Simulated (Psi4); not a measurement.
# ClTl (TlCl) at wB97X-D/def2-TZVP (core potential, sweep point 6)

Aim: the vertical ionisation energy of ClTl (TlCl) at wB97X-D/def2-TZVP (core potential, sweep point 6), from 2 runs. 

The results are computed with Psi4 1.11.

### Step 1. Starting point

The species is ClTl (2 atoms), typed as a singlet with charge 0. As SMILES, `[Cl][Tl]`. The bond length is the measured one.

Bond lengths: Cl1–Tl2 2.485 Å.

### Step 2. The energy at wB97X-D/def2-TZVP (core potential, sweep point 6)

File run.py:

```python
import psi4

psi4.set_memory(1600000000)
psi4.set_num_threads(1)
psi4.set_output_file('psi4.out', False)

mol = psi4.geometry("""
0 1
Cl     0.000000     0.000000     0.000000
Tl     0.000000     0.000000     2.484826
units angstrom
symmetry c1
""")

psi4.set_options({
    'basis': 'def2-TZVP',
    'reference': 'rks',
    'puream': True,
    'scf_type': 'pk',
    'dft_radial_points': 99,
    'dft_spherical_points': 590,
    'd_convergence': 1e-08,
    'e_convergence': 1e-08,
})

E, wfn = psi4.energy('wb97x-d', return_wfn=True)
print('E =', round(E, 9))
```

The run is started by

```console
$ python run.py
```

psi4.out:

```text
Psi4 1.11 release

   => Loading Basis Set <=

    Name: DEF2-TZVP
    Role: ORBITAL
    Keyword: BASIS

    !!!  WARNING: ECP capability is in beta. Please check occupations closely.  !!!

   => WB97X-D: Empirical Dispersion <=

    Chai and Head-Gordon Dispersion Correction

        s6 =       1.000000

         ---------------------------------------------------------
                                   SCF
                              RKS Reference
                        1 Threads,   1525 MiB Core
         ---------------------------------------------------------

  ==> Geometry <==

    Molecular point group: c1
    Full point group: C_inf_v

    Geometry (in Angstrom), charge = 0, multiplicity = 1:

       Center              X                  Y                   Z               Mass
    ------------   -----------------  -----------------  -----------------  -----------------
         CL           0.000000000000     0.000000000000    -2.122692440103    34.968852682000
         TL           0.000000000000     0.000000000000     0.362133559897   204.974427800000

  Running in c1 symmetry.

  Rotational constants: A = ************  B =      0.09140  C =      0.09140 [cm^-1]
  Rotational constants: A = ************  B =   2740.01386  C =   2740.01386 [MHz]
  Nuclear repulsion =   76.027965020162384

  Charge       = 0
  Multiplicity = 1
  Electrons    = 38
  Nalpha       = 19
  Nbeta        = 19

  ==> Algorithm <==

  SCF Algorithm Type is PK.
  DIIS enabled.
  MOM disabled.
  Fractional occupation disabled.
  Guess Type is SAD.
  Energy threshold   = 1.00e-08
  Density threshold  = 1.00e-08
  Integral threshold = 1.00e-12

  ==> Primary Basis <==

  Basis Set: DEF2-TZVP
    Blend: DEF2-TZVP
    Number of shells: 29
    Number of basis functions: 87
    Number of Cartesian functions: 101
    Spherical Harmonics?: true
    Max angular momentum: 3

[... 51 lines left out ...]
    Weights Tolerance      =       1.00E-15
[... 52 lines left out ...]
                        Total Energy        Delta E     RMS |[F,P]|
[... 1 line left out ...]
   @RKS iter SAD:  -631.62986763890422   -6.31630e+02   0.00000e+00
   @RKS iter   1:  -632.76841392481333   -1.13855e+00   5.68701e-03 ADIIS/DIIS
   @RKS iter   2:  -632.82227670692237   -5.38628e-02   4.42147e-03 ADIIS/DIIS
   @RKS iter   3:  -632.86922610625288   -4.69494e-02   5.04489e-04 ADIIS/DIIS
   @RKS iter   4:  -632.86985237825866   -6.26272e-04   1.28027e-04 ADIIS/DIIS
   @RKS iter   5:  -632.86992491018214   -7.25319e-05   1.77696e-05 DIIS
   @RKS iter   6:  -632.86992790468764   -2.99451e-06   7.47255e-06 DIIS
   @RKS iter   7:  -632.86992819601483   -2.91327e-07   1.92998e-06 DIIS
   @RKS iter   8:  -632.86992822309196   -2.70771e-08   9.86488e-07 DIIS
   @RKS iter   9:  -632.86992822693958   -3.84762e-09   1.11941e-07 DIIS
   @RKS iter  10:  -632.86992822720902   -2.69438e-10   3.21579e-08 DIIS
   @RKS iter  11:  -632.86992822723312   -2.41016e-11   1.54379e-08 DIIS
   @RKS iter  12:  -632.86992822723460   -1.47793e-12   3.86657e-09 DIIS
  Energy and wave function converged.
[... 1 line left out ...]
  ==> Post-Iterations <==

   Electrons on quadrature grid:
      Ntotal   =   38.0000004531 ; deviation = 4.531e-07

    Orbital Energies [Eh]
    ---------------------

    Doubly Occupied:

       1A   -101.626634     2A     -9.512585     3A     -7.254572
       4A     -7.252528     5A     -7.252528     6A     -5.128686
       7A     -3.102620     8A     -3.102620     9A     -3.095189
      10A     -0.851830    11A     -0.745930    12A     -0.745930
      13A     -0.739766    14A     -0.739766    15A     -0.732999
      16A     -0.490326    17A     -0.359658    18A     -0.359658
      19A     -0.338159

    Virtual:

      20A     -0.008640    21A     -0.008640    22A      0.048778
      23A      0.123159    24A      0.123159    25A      0.157862
      26A      0.226249    27A      0.226249    28A      0.228817
[... 19 lines of this table left out ...]
      86A     36.352120    87A    129.138171

    Final Occupation by Irrep:
              A
    DOCC [    19 ]
    NA   [    19 ]
    NB   [    19 ]

  @RKS Final Energy:  -632.86992822723460

   => Energetics <=

    Nuclear Repulsion Energy =             76.0279650201623838
    One-Electron Energy =               -1090.0083775415741911
    Two-Electron Energy =                 411.9869875825950771
    DFT Exchange-Correlation Energy =     -30.8764085014696761
    Empirical Dispersion Energy =          -0.0000947869481285
    VV10 Nonlocal Energy =                  0.0000000000000000
    Total Energy =                       -632.8699282272345954

Computation Completed

Properties will be evaluated at   0.000000,   0.000000,   0.000000 [a0]

Properties computed using the SCF density matrix

 Multipole Moments:

 ------------------------------------------------------------------------------------
     Multipole            Electronic (a.u.)      Nuclear  (a.u.)        Total (a.u.)
 ------------------------------------------------------------------------------------

 L = 1.  Multiply by 2.5417464519 to convert [e a0] to [Debye]
 Dipole X            :         -0.0000000            0.0000000           -0.0000000
 Dipole Y            :          0.0000000            0.0000000            0.0000000
 Dipole Z            :         55.5800425          -53.8212269            1.7588156
 Magnitude           :                                                    1.7588156

 ------------------------------------------------------------------------------------

	total time  =          6 seconds =       0.10 minutes
```

Standard output:

```text
E = -632.869928227
```

Run time: 7.5 s. Hardware: 1 thread of Intel Xeon 6975P-C (Granite Rapids), shared host; peak memory 0.59 GiB.

### Step 3. The doublet cation at the same level

File cltl.py:

```python
import psi4

psi4.set_memory(1600000000)
psi4.set_num_threads(1)
psi4.core.set_output_file('cltl.out', False)

mol = psi4.geometry("""
1 2
Cl     0.000000     0.000000     0.000000
Tl     0.000000     0.000000     2.484826
symmetry c1
""")

psi4.set_options({
    'basis': 'def2-TZVP',
    'reference': 'uks',
    'puream': True,
    'scf_type': 'pk',
    'dft_radial_points': 99,
    'dft_spherical_points': 590,
    'd_convergence': 1e-08,
    'e_convergence': 1e-08,
    'maxiter': 150,
})

energy_value, wavefunction = psi4.energy("wb97x-d", molecule=mol, return_wfn=True)
print(f'wb97x-d energy: {energy_value:.10f} Eh')
```

The run is started by

```console
$ python cltl.py
```

cltl.out:

```text
=> Loading Basis Set <=

    Name: DEF2-TZVP
    Role: ORBITAL
    Keyword: BASIS

    !!!  WARNING: ECP capability is in beta. Please check occupations closely.  !!!

   => WB97X-D: Empirical Dispersion <=

    Chai and Head-Gordon Dispersion Correction

        s6 =       1.000000

         ---------------------------------------------------------
                                   SCF
                              UKS Reference
                        1 Threads,   1525 MiB Core
         ---------------------------------------------------------

  ==> Geometry <==

    Molecular point group: c1
    Full point group: C_inf_v

    Geometry (in Angstrom), charge = 1, multiplicity = 2:

       Center              X                  Y                   Z               Mass
    ------------   -----------------  -----------------  -----------------  -----------------
         CL           0.000000000000     0.000000000000    -2.122692440103    34.968852682000
         TL           0.000000000000     0.000000000000     0.362133559897   204.974427800000

  Running in c1 symmetry.

  Rotational constants: A = ************  B =      0.09140  C =      0.09140 [cm^-1]
  Rotational constants: A = ************  B =   2740.01386  C =   2740.01386 [MHz]
  Nuclear repulsion =   76.027965020162384

  Charge       = 1
  Multiplicity = 2
  Electrons    = 37
  Nalpha       = 19
  Nbeta        = 18

  ==> Algorithm <==

  SCF Algorithm Type is PK.
  DIIS enabled.
  MOM disabled.
  Fractional occupation disabled.
  Guess Type is SAD.
  Energy threshold   = 1.00e-08
  Density threshold  = 1.00e-08
  Integral threshold = 1.00e-12

  ==> Primary Basis <==

  Basis Set: DEF2-TZVP
    Blend: DEF2-TZVP
    Number of shells: 29
    Number of basis functions: 87
    Number of Cartesian functions: 101
    Spherical Harmonics?: true
    Max angular momentum: 3

[... 104 lines left out ...]
                        Total Energy        Delta E     RMS |[F,P]|
[... 2 lines left out ...]
   @UKS iter   1:  -632.43011138326040   -8.00244e-01   4.35732e-03 ADIIS/DIIS
[... 1 line left out ...]
   @UKS iter   3:  -632.50436360426909   -3.72057e-02   5.93241e-04 ADIIS/DIIS
[... 1 line left out ...]
   @UKS iter   5:  -632.50981890399123   -2.28725e-03   9.51382e-05 DIIS
[... 1 line left out ...]
   @UKS iter   7:  -632.51020675591280   -3.98058e-05   2.00248e-05 DIIS
[... 1 line left out ...]
   @UKS iter   9:  -632.51021226430214   -5.24547e-07   1.61429e-06 DIIS
[... 1 line left out ...]
   @UKS iter  11:  -632.51021232138498   -2.19604e-08   6.20837e-07 DIIS
[... 1 line left out ...]
   @UKS iter  13:  -632.51021238802218   -4.08879e-08   4.58854e-07 DIIS
[... 1 line left out ...]
   @UKS iter  15:  -632.51021245302491   -1.05827e-08   5.78689e-08 DIIS
[... 1 line left out ...]
   @UKS iter  17:  -632.51021245334482   -7.16227e-12   5.17226e-09 DIIS
[... 9 lines left out ...]
   @Spin Contamination Metric:   8.609063966E-03
[... 1 line left out ...]
   @S^2 Observed:                7.586090640E-01
[... 1 line left out ...]
   @S   Observed:                5.000000000E-01
[... 22 lines left out ...]
    Beta Occupied:

       1A   -101.930780     2A     -9.813895     3A     -7.556554
       4A     -7.551260     5A     -7.551260     6A     -5.385969
       7A     -3.357999     8A     -3.357999     9A     -3.356902
      10A     -1.111679    11A     -0.997585    12A     -0.997585
      13A     -0.997172    14A     -0.997171    15A     -0.990249
      16A     -0.710638    17A     -0.620235    18A     -0.620235

    Beta Virtual:

      19A     -0.381266    20A     -0.205790    21A     -0.205790
      22A     -0.129410    23A     -0.022171    24A     -0.022171
      25A     -0.007751    26A      0.039744    27A      0.048075
[... 19 lines of this table left out ...]
      85A     35.937337    86A     36.092897    87A    128.879899

    Final Occupation by Irrep:
              A
    DOCC [    18 ]
    SOCC [     1 ]
    NA   [    19 ]
    NB   [    18 ]

  @UKS Final Energy:  -632.51021245334482

   => Energetics <=

    Nuclear Repulsion Energy =             76.0279650201623838
    One-Electron Energy =               -1079.6337729992008008
    Two-Electron Energy =                 401.8214896784762118
    DFT Exchange-Correlation Energy =     -30.7257993658344262
    Empirical Dispersion Energy =          -0.0000947869481285
    VV10 Nonlocal Energy =                  0.0000000000000000
    Total Energy =                       -632.5102124533448205

  UHF NO Occupations:
  HONO-2 :   17  A 1.9994340
  HONO-1 :   18  A 1.9965002
  HONO-0 :   19  A 1.0000000
  LUNO+0 :   20  A 0.0034998
  LUNO+1 :   21  A 0.0005660
  LUNO+2 :   22  A 0.0000922
  LUNO+3 :   23  A 0.0000922

Computation Completed

Properties will be evaluated at   0.000000,   0.000000,   0.000000 [a0]

Properties computed using the SCF density matrix

 Multipole Moments:

 ------------------------------------------------------------------------------------
     Multipole            Electronic (a.u.)      Nuclear  (a.u.)        Total (a.u.)
 ------------------------------------------------------------------------------------

 L = 1.  Multiply by 2.5417464519 to convert [e a0] to [Debye]
 Dipole X            :         -0.0000000            0.0000000           -0.0000000
 Dipole Y            :          0.0000001            0.0000000            0.0000001
 Dipole Z            :         54.2979250          -53.8212269            0.4766981
 Magnitude           :                                                    0.4766981

 ------------------------------------------------------------------------------------

	total time  =         10 seconds =       0.17 minutes
```

On the terminal:

```text
wb97x-d energy: -632.5102124533 Eh
```

Wall time 12 s (1 thread of Intel Xeon 6975P-C (Granite Rapids), shared host); peak memory 0.61 GiB.

### Step 4. Results

Level: wB97X-D/def2-TZVP (core potential, sweep point 6).

| quantity | value |
| --- | --- |
| singlet ClTl: total energy | -632.86993 Eh |
| singlet ClTl: dipole moment | 4.47 D |
| singlet ClTl: HOMO energy | -9.20 eV |
| singlet ClTl: LUMO energy | -0.24 eV |
| singlet ClTl: HOMO–LUMO gap | 8.97 eV |
| singlet ClTl: dispersion energy | -0.25 kJ/mol |
| doublet cation: total energy | -632.51021 Eh |
| doublet cation: HOMO energy (highest over α and β) | -16.88 eV |
| doublet cation: LUMO energy (lowest over α and β) | -10.37 eV |
| doublet cation: dispersion energy | -0.25 kJ/mol |
| doublet cation: ⟨S²⟩ | 0.759 |
| vertical ionisation energy (to the doublet cation) | 9.788 eV |

**Reading.** Removing an electron at fixed nuclei costs 9.79 eV (944 kJ/mol). The negative HOMO energy of the first species, 9.20 eV, lies 0.59 eV below that difference.
